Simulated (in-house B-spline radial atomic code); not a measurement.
**Cn⁷⁰⁺: excited configurations in jj coupling**

How much energy does it take to promote electrons of Cn⁷⁰⁺ to other shells? Each configuration is solved by itself and compared with the reference.

The numbers are computed with in-house B-spline radial atomic code version 1 (Dirac-Hartree-Fock, average of configuration, Fermi nucleus, basis-set limit), except any that are marked as measured or tabulated.

## 1. What is computed

* element: copernicium (Z = 112)
* charge: +70
* electrons: 42
* configuration: 1s2 2s2 2p6 3s2 3p6 3d10 4s2 4p6 4d-4 4d+2
* Hamiltonian: Dirac-Coulomb
* nucleus: Fermi, rms radius 6.072 fm

In configurations, a minus sign after the shell means j = l − 1/2 and a plus sign j = l + 1/2; the count of electrons follows.

The configuration is taken from the isoelectronic series, and need not be the lowest at this charge.

Settings, as recorded:

```ini
Z = 112
electrons = 42.0
configuration = 1s2 2s2 2p6 3s2 3p6 3d10 4s2 4p6 4d-4 4d+2
hamiltonian = dirac
method = hf
spin_polarised = False
nucleus = fermi
rms_radius = 6.071585889341805
mass_number = 285
atomic_mass = 285.177227
speed_of_light = 137.035999084
```

From the earlier run of the reference: total energy -43042.576252 hartree. Levels, eight at most:

```
orbital  occupation  energy (eV)  <r> (bohr)
  3p3/2           4     -11681.8      0.1203
  3d3/2           4     -10940.8      0.1025
  3d5/2           6     -10467.5      0.1087
  4s1/2           2     -6885.16      0.2159
  4p1/2           2     -6658.54      0.2104
  4p3/2           4     -5730.62      0.2437
  4d3/2           4     -5397.03      0.2311
  4d5/2           2     -5234.92      0.2395
```

## 2. Configuration 1s2 2s2 2p6 3s2 3p6 3d-3 3d+6 4s2 4p6 4d-3 4d+3 5d-1

Settings: those of step 1 with these lines changed.

```diff
@@ -2,3 +2,3 @@
 electrons = 42.0
-configuration = 1s2 2s2 2p6 3s2 3p6 3d10 4s2 4p6 4d-4 4d+2
+configuration = 1s2 2s2 2p6 3s2 3p6 3d-3 3d+6 4s2 4p6 4d-3 4d+3 5d-1
 hamiltonian = dirac
```

Main fields of the result record, rounded:

```text
status: converged
iterations: 17
energy [hartree]: {"total": -42754.9713077, "kinetic": 62735.3205229, "nuclear": -112071.790369, "coulomb": 7055.03964932, "exact_exchange": -473.541110506}
breit [hartree]: {"gaunt": 84.27654, "retardation": -8.296559, "frequency_dependence": -2.558581}
qed [hartree]: {"uehling": -30.94231, "wichmann_kroll": 1.95526}
recoil [hartree]: 0.04247295
orbitals [hartree, bohr; first row names the columns]:
  - ["name", "occ", "eps", "<r>"]
  - ["1s1/2", 2.0, -7239.6928, 0.0098229]
  - ["2s1/2", 2.0, -1612.6917, 0.04023]
  - ["2p1/2", 2.0, -1573.7814, 0.031239]
  - ["2p3/2", 4.0, -1174.6577, 0.04455]
  - ["3s1/2", 2.0, -551.74234, 0.10547]
  - ["3p1/2", 2.0, -533.32003, 0.097472]
  - ["3p3/2", 4.0, -433.63364, 0.11983]
  - ["3d3/2", 3.0, -382.80065, 0.094757]
  - ["3d5/2", 6.0, -389.5965, 0.10821]
  - ["4s1/2", 2.0, -255.3085, 0.21479]
  - ["4p1/2", 2.0, -246.76257, 0.20913]
  - ["4p3/2", 4.0, -212.66627, 0.24221]
  - ["4d3/2", 3.0, -224.69998, 0.23641]
  - ["4d5/2", 3.0, -194.43922, 0.23763]
  - ["5d3/2", 1.0, -119.64525, 0.40616]
sum_r [bohr^k]: {"-1": 1001.53, "1": 5.804497, "2": 1.282879}
energy_minus_base [hartree]: 287.604945
```

It took 1.2 s on 1 thread, shared host.

energy_minus_base is the energy less that of the reference run.

## 3. 1s2 2s2 2p6 3s2 3p6 3d-3 3d+6 4s2 4p6 4d-1 4d+6

Settings: those of step 2 with these lines changed.

```diff
@@ -2,3 +2,3 @@
 electrons = 42.0
-configuration = 1s2 2s2 2p6 3s2 3p6 3d-3 3d+6 4s2 4p6 4d-3 4d+3 5d-1
+configuration = 1s2 2s2 2p6 3s2 3p6 3d-3 3d+6 4s2 4p6 4d-1 4d+6
 hamiltonian = dirac
```

Main fields:

```text
status: converged
iterations: 8
energy [hartree]: {"total": -42817.0554591, "kinetic": 62764.6195478, "nuclear": -112210.045642, "coulomb": 7109.94420749, "exact_exchange": -481.573572654}
breit [hartree]: {"gaunt": 84.23906, "retardation": -8.318726, "frequency_dependence": -2.571119}
qed [hartree]: {"uehling": -30.94031, "wichmann_kroll": 1.955125}
recoil [hartree]: 0.04243325
orbitals [hartree, bohr; first row names the columns]:
  - ["name", "occ", "eps", "<r>"]
  - ["1s1/2", 2.0, -7238.4359, 0.0098228]
  - ["2s1/2", 2.0, -1611.3305, 0.04023]
  - ["2p1/2", 2.0, -1572.2284, 0.031233]
  - ["2p3/2", 4.0, -1173.4615, 0.044552]
  - ["3s1/2", 2.0, -550.45012, 0.10549]
  - ["3p1/2", 2.0, -531.91063, 0.0975]
  - ["3p3/2", 4.0, -432.42933, 0.11991]
  - ["3d3/2", 3.0, -405.29242, 0.10218]
  - ["3d5/2", 6.0, -388.52257, 0.10811]
  - ["4s1/2", 2.0, -254.43363, 0.21509]
  - ["4p1/2", 2.0, -245.14593, 0.20943]
  - ["4p3/2", 4.0, -212.27468, 0.24249]
  - ["4d3/2", 1.0, -199.32927, 0.22992]
  - ["4d5/2", 6.0, -193.63511, 0.23824]
sum_r [bohr^k]: {"-1": 1002.765, "1": 5.659978, "2": 1.173024}
energy_minus_base [hartree]: 225.520793
```

Wall time 0.57 s (1 thread, shared host).

## 4. Run with 1s2 2s2 2p6 3s2 3p6 3d10 4s2 4p6 4d-4 4d+1 5g-1

Settings: those of step 3 with these lines changed.

```diff
@@ -2,3 +2,3 @@
 electrons = 42.0
-configuration = 1s2 2s2 2p6 3s2 3p6 3d-3 3d+6 4s2 4p6 4d-1 4d+6
+configuration = 1s2 2s2 2p6 3s2 3p6 3d10 4s2 4p6 4d-4 4d+1 5g-1
 hamiltonian = dirac
```

Main fields:

```text
status: converged
iterations: 8
energy [hartree]: {"total": -42954.2950722, "kinetic": 62961.8207876, "nuclear": -112617.908629, "coulomb": 7189.17160474, "exact_exchange": -487.378835388}
breit [hartree]: {"gaunt": 84.93554, "retardation": -8.332035, "frequency_dependence": -2.547045}
qed [hartree]: {"uehling": -30.92939, "wichmann_kroll": 1.954459}
recoil [hartree]: 0.0425749
orbitals [hartree, bohr; first row names the columns]:
  - ["name", "occ", "eps", "<r>"]
  - ["1s1/2", 2.0, -7234.6996, 0.0098228]
  - ["2s1/2", 2.0, -1607.8819, 0.040241]
  - ["2p1/2", 2.0, -1569.1355, 0.031255]
  - ["2p3/2", 4.0, -1169.7562, 0.044569]
  - ["3s1/2", 2.0, -548.59817, 0.10568]
  - ["3p1/2", 2.0, -530.49832, 0.097668]
  - ["3p3/2", 4.0, -430.71253, 0.12014]
  - ["3d3/2", 4.0, -403.65769, 0.10237]
  - ["3d5/2", 6.0, -386.13114, 0.10864]
  - ["4s1/2", 2.0, -253.81615, 0.21554]
  - ["4p1/2", 2.0, -245.61791, 0.20999]
  - ["4p3/2", 4.0, -211.16739, 0.24326]
  - ["4d3/2", 4.0, -199.21277, 0.23054]
  - ["4d5/2", 1.0, -193.13715, 0.23885]
  - ["5g7/2", 1.0, -104.05665, 0.36467]
sum_r [bohr^k]: {"-1": 1006.406, "1": 5.639299, "2": 1.19417}
energy_minus_base [hartree]: 88.2811803
```

Run time: 0.81 s. Hardware: 1 thread, shared host.

Radial density 4πr²n(r) and radial functions P(r) = rR(r):

```
r (bohr)      4πr²n    4d5/2   5g7/2
0.000977      72.05   0.0001  0.0000
 0.00143      102.6   0.0003  0.0000
 0.00208      138.1   0.0008  0.0000
 0.00303      173.7   0.0022  0.0000
 0.00442      198.9   0.0063  0.0000
 0.00645      201.9   0.0175  0.0000
 0.00942      183.1   0.0469  0.0000
  0.0137      169.3   0.1183  0.0001
  0.0200      193.0   0.2804  0.0004
  0.0292      225.3   0.5972  0.0018
  0.0426      199.6   1.0799  0.0087
  0.0622      183.5   1.5020  0.0381
  0.0908      211.5   1.2316  0.1454
   0.132      129.9  -0.2402  0.4536
   0.193      88.74  -2.0337  1.0998
   0.282      57.66  -2.0894  1.8038
   0.411      8.468  -0.7723  1.6877
   0.600     0.5175  -0.0815  0.6866
   0.875   0.006673  -0.0015  0.0816
    1.28  2.310e-06   0.0000  0.0015
```

On the record's full grid the radial density has clear maxima near r = 0.0053, 0.029, 0.091 bohr.

X-ray form factor of the spherical density:

```
sinθ/λ (1/Å)  f (electrons)
           0         42.000
         0.1         41.912
         0.2         41.651
         0.3         41.221
         0.4         40.634
         0.6         39.040
         0.8         36.997
           1         34.658
         1.4         29.671
         1.8         25.023
         2.5         18.927
           4         12.312
           6          7.380
```

## 5. Run with 1s2 2s2 2p6 3s2 3p6 3d10 4s2 4p-1 4p+4 4d+6 7s1

Settings: those of step 4 with these lines changed.

```diff
@@ -2,3 +2,3 @@
 electrons = 42.0
-configuration = 1s2 2s2 2p6 3s2 3p6 3d10 4s2 4p6 4d-4 4d+1 5g-1
+configuration = 1s2 2s2 2p6 3s2 3p6 3d10 4s2 4p-1 4p+4 4d+6 7s1
 hamiltonian = dirac
```

Main fields:

```text
status: converged
iterations: 8
energy [hartree]: {"total": -42841.5347916, "kinetic": 62686.4402635, "nuclear": -112135.140321, "coulomb": 7092.4578783, "exact_exchange": -485.29261231}
breit [hartree]: {"gaunt": 84.22964, "retardation": -8.313376, "frequency_dependence": -2.591525}
qed [hartree]: {"uehling": -30.89803, "wichmann_kroll": 1.951554}
recoil [hartree]: 0.04273433
orbitals [hartree, bohr; first row names the columns]:
  - ["name", "occ", "eps", "<r>"]
  - ["1s1/2", 2.0, -7238.5649, 0.0098221]
  - ["2s1/2", 2.0, -1610.7489, 0.040231]
  - ["2p1/2", 2.0, -1571.6455, 0.031243]
  - ["2p3/2", 4.0, -1172.8191, 0.04456]
  - ["3s1/2", 2.0, -550.9478, 0.10563]
  - ["3p1/2", 2.0, -532.50823, 0.097744]
  - ["3p3/2", 4.0, -433.09637, 0.12012]
  - ["3d3/2", 4.0, -405.39693, 0.10249]
  - ["3d5/2", 6.0, -388.81862, 0.10841]
  - ["4s1/2", 2.0, -255.45552, 0.21525]
  - ["4p1/2", 1.0, -246.4018, 0.20943]
  - ["4p3/2", 4.0, -213.57706, 0.24253]
  - ["4d5/2", 6.0, -195.00255, 0.23826]
  - ["7s1/2", 1.0, -65.740903, 0.81088]
sum_r [bohr^k]: {"-1": 1002.095, "1": 6.138929, "2": 1.809497}
energy_minus_base [hartree]: 201.041461
```

Run time: 0.6 s. Hardware: 1 thread, shared host.

## 6. Run with 1s2 2s2 2p6 3s2 3p6 3d10 4s2 4p-1 4p+4 4d-3 4d+3 7p-1

Settings: those of step 5 with these lines changed.

```diff
@@ -2,3 +2,3 @@
 electrons = 42.0
-configuration = 1s2 2s2 2p6 3s2 3p6 3d10 4s2 4p-1 4p+4 4d+6 7s1
+configuration = 1s2 2s2 2p6 3s2 3p6 3d10 4s2 4p-1 4p+4 4d-3 4d+3 7p-1
 hamiltonian = dirac
```

Main fields:

```text
status: converged
iterations: 12
energy [hartree]: {"total": -42856.6951304, "kinetic": 62738.7398834, "nuclear": -112219.465974, "coulomb": 7103.22711684, "exact_exchange": -479.196156446}
breit [hartree]: {"gaunt": 84.44401, "retardation": -8.31084, "frequency_dependence": -2.57543}
qed [hartree]: {"uehling": -30.88003, "wichmann_kroll": 1.950684}
recoil [hartree]: 0.04275964
orbitals [hartree, bohr; first row names the columns]:
  - ["name", "occ", "eps", "<r>"]
  - ["1s1/2", 2.0, -7237.7077, 0.0098222]
  - ["2s1/2", 2.0, -1610.0849, 0.040235]
  - ["2p1/2", 2.0, -1571.2056, 0.031252]
  - ["2p3/2", 4.0, -1172.0072, 0.044564]
  - ["3s1/2", 2.0, -550.55009, 0.10565]
  - ["3p1/2", 2.0, -532.239, 0.097754]
  - ["3p3/2", 4.0, -432.68373, 0.12012]
  - ["3d3/2", 4.0, -405.40238, 0.10247]
  - ["3d5/2", 6.0, -388.21155, 0.10859]
  - ["4s1/2", 2.0, -255.24464, 0.21535]
  - ["4p1/2", 1.0, -246.20724, 0.21046]
  - ["4p3/2", 4.0, -212.98557, 0.24279]
  - ["4d3/2", 3.0, -200.41032, 0.23009]
  - ["4d5/2", 3.0, -194.75497, 0.23833]
  - ["7p1/2", 1.0, -65.312017, 0.81359]
sum_r [bohr^k]: {"-1": 1002.847, "1": 6.120769, "2": 1.806717}
energy_minus_base [hartree]: 185.881122
```

It took 0.84 s on 1 thread, shared host.

## 7. Configuration 1s2 2s2 2p6 3s2 3p6 3d10 4s2 4p6 4d+6

Settings: those of step 6 with these lines changed.

```diff
@@ -2,3 +2,3 @@
 electrons = 42.0
-configuration = 1s2 2s2 2p6 3s2 3p6 3d10 4s2 4p-1 4p+4 4d-3 4d+3 7p-1
+configuration = 1s2 2s2 2p6 3s2 3p6 3d10 4s2 4p6 4d+6
 hamiltonian = dirac
```

Main fields:

```text
status: converged
iterations: 8
energy [hartree]: {"total": -43019.4662002, "kinetic": 62976.6070651, "nuclear": -112734.241329, "coulomb": 7231.48808506, "exact_exchange": -493.320020933}
breit [hartree]: {"gaunt": 84.83058, "retardation": -8.369876, "frequency_dependence": -2.568033}
qed [hartree]: {"uehling": -30.92724, "wichmann_kroll": 1.954309}
recoil [hartree]: 0.04241952
orbitals [hartree, bohr; first row names the columns]:
  - ["name", "occ", "eps", "<r>"]
  - ["1s1/2", 2.0, -7233.6358, 0.0098228]
  - ["2s1/2", 2.0, -1606.6904, 0.040241]
  - ["2p1/2", 2.0, -1567.6176, 0.031246]
  - ["2p3/2", 4.0, -1168.8427, 0.044573]
  - ["3s1/2", 2.0, -547.57959, 0.10571]
  - ["3p1/2", 2.0, -529.27242, 0.09772]
  - ["3p3/2", 4.0, -429.84136, 0.12026]
  - ["3d3/2", 4.0, -402.06185, 0.10262]
  - ["3d5/2", 6.0, -385.47677, 0.10855]
  - ["4s1/2", 2.0, -253.29136, 0.2158]
  - ["4p1/2", 2.0, -243.74432, 0.21018]
  - ["4p3/2", 4.0, -211.38218, 0.24338]
  - ["4d5/2", 6.0, -192.71039, 0.23935]
sum_r [bohr^k]: {"-1": 1007.445, "1": 5.552173, "2": 1.133176}
energy_minus_base [hartree]: 23.1100522
```

Wall time 0.51 s (1 thread, shared host).

## 8. The excitation energies

| net move | configuration | energy above the reference (eV) | largest <r> (bohr) |
| --- | --- | --- | --- |
| 4×4d3/2 → 4×4d5/2 | 1s2 2s2 2p6 3s2 3p6 3d10 4s2 4p6 4d+6 | 628.86 | 0.243 |
| 4d5/2 → 5g7/2 | 1s2 2s2 2p6 3s2 3p6 3d10 4s2 4p6 4d-4 4d+1 5g-1 | 2402.25 | 0.365 |
| 4d3/2, 4p1/2 → 4d5/2, 7p1/2 | 1s2 2s2 2p6 3s2 3p6 3d10 4s2 4p-1 4p+4 4d-3 4d+3 7p-1 | 5058.08 | 0.814 |
| 4×4d3/2, 4p1/2 → 4×4d5/2, 7s | 1s2 2s2 2p6 3s2 3p6 3d10 4s2 4p-1 4p+4 4d+6 7s1 | 5470.62 | 0.811 |
| 3d3/2, 3×4d3/2 → 4×4d5/2 | 1s2 2s2 2p6 3s2 3p6 3d-3 3d+6 4s2 4p6 4d-1 4d+6 | 6136.73 | 0.242 |
| 3d3/2, 4d3/2 → 4d5/2, 5d3/2 | 1s2 2s2 2p6 3s2 3p6 3d-3 3d+6 4s2 4p6 4d-3 4d+3 5d-1 | 7826.13 | 0.406 |

**Reading.** The lowest of them is 4×4d3/2 → 4×4d5/2 at 628.86 eV and the highest 3d3/2, 4d3/2 → 4d5/2, 5d3/2 at 7826.13 eV. 3 of them lie more than 2 % above the ionisation threshold that Koopmans' theorem gives (5234.92 eV), where such states can decay by emitting an electron. Two partly filled shells share a symmetry and can mix in the average, which may lower the energy, for: 4d3/2, 4p1/2 → 4d5/2, 7p1/2; 3d3/2, 3×4d3/2 → 4×4d5/2; 3d3/2, 4d3/2 → 4d5/2, 5d3/2. These are averages over configurations, without correlation, not spectroscopic levels.
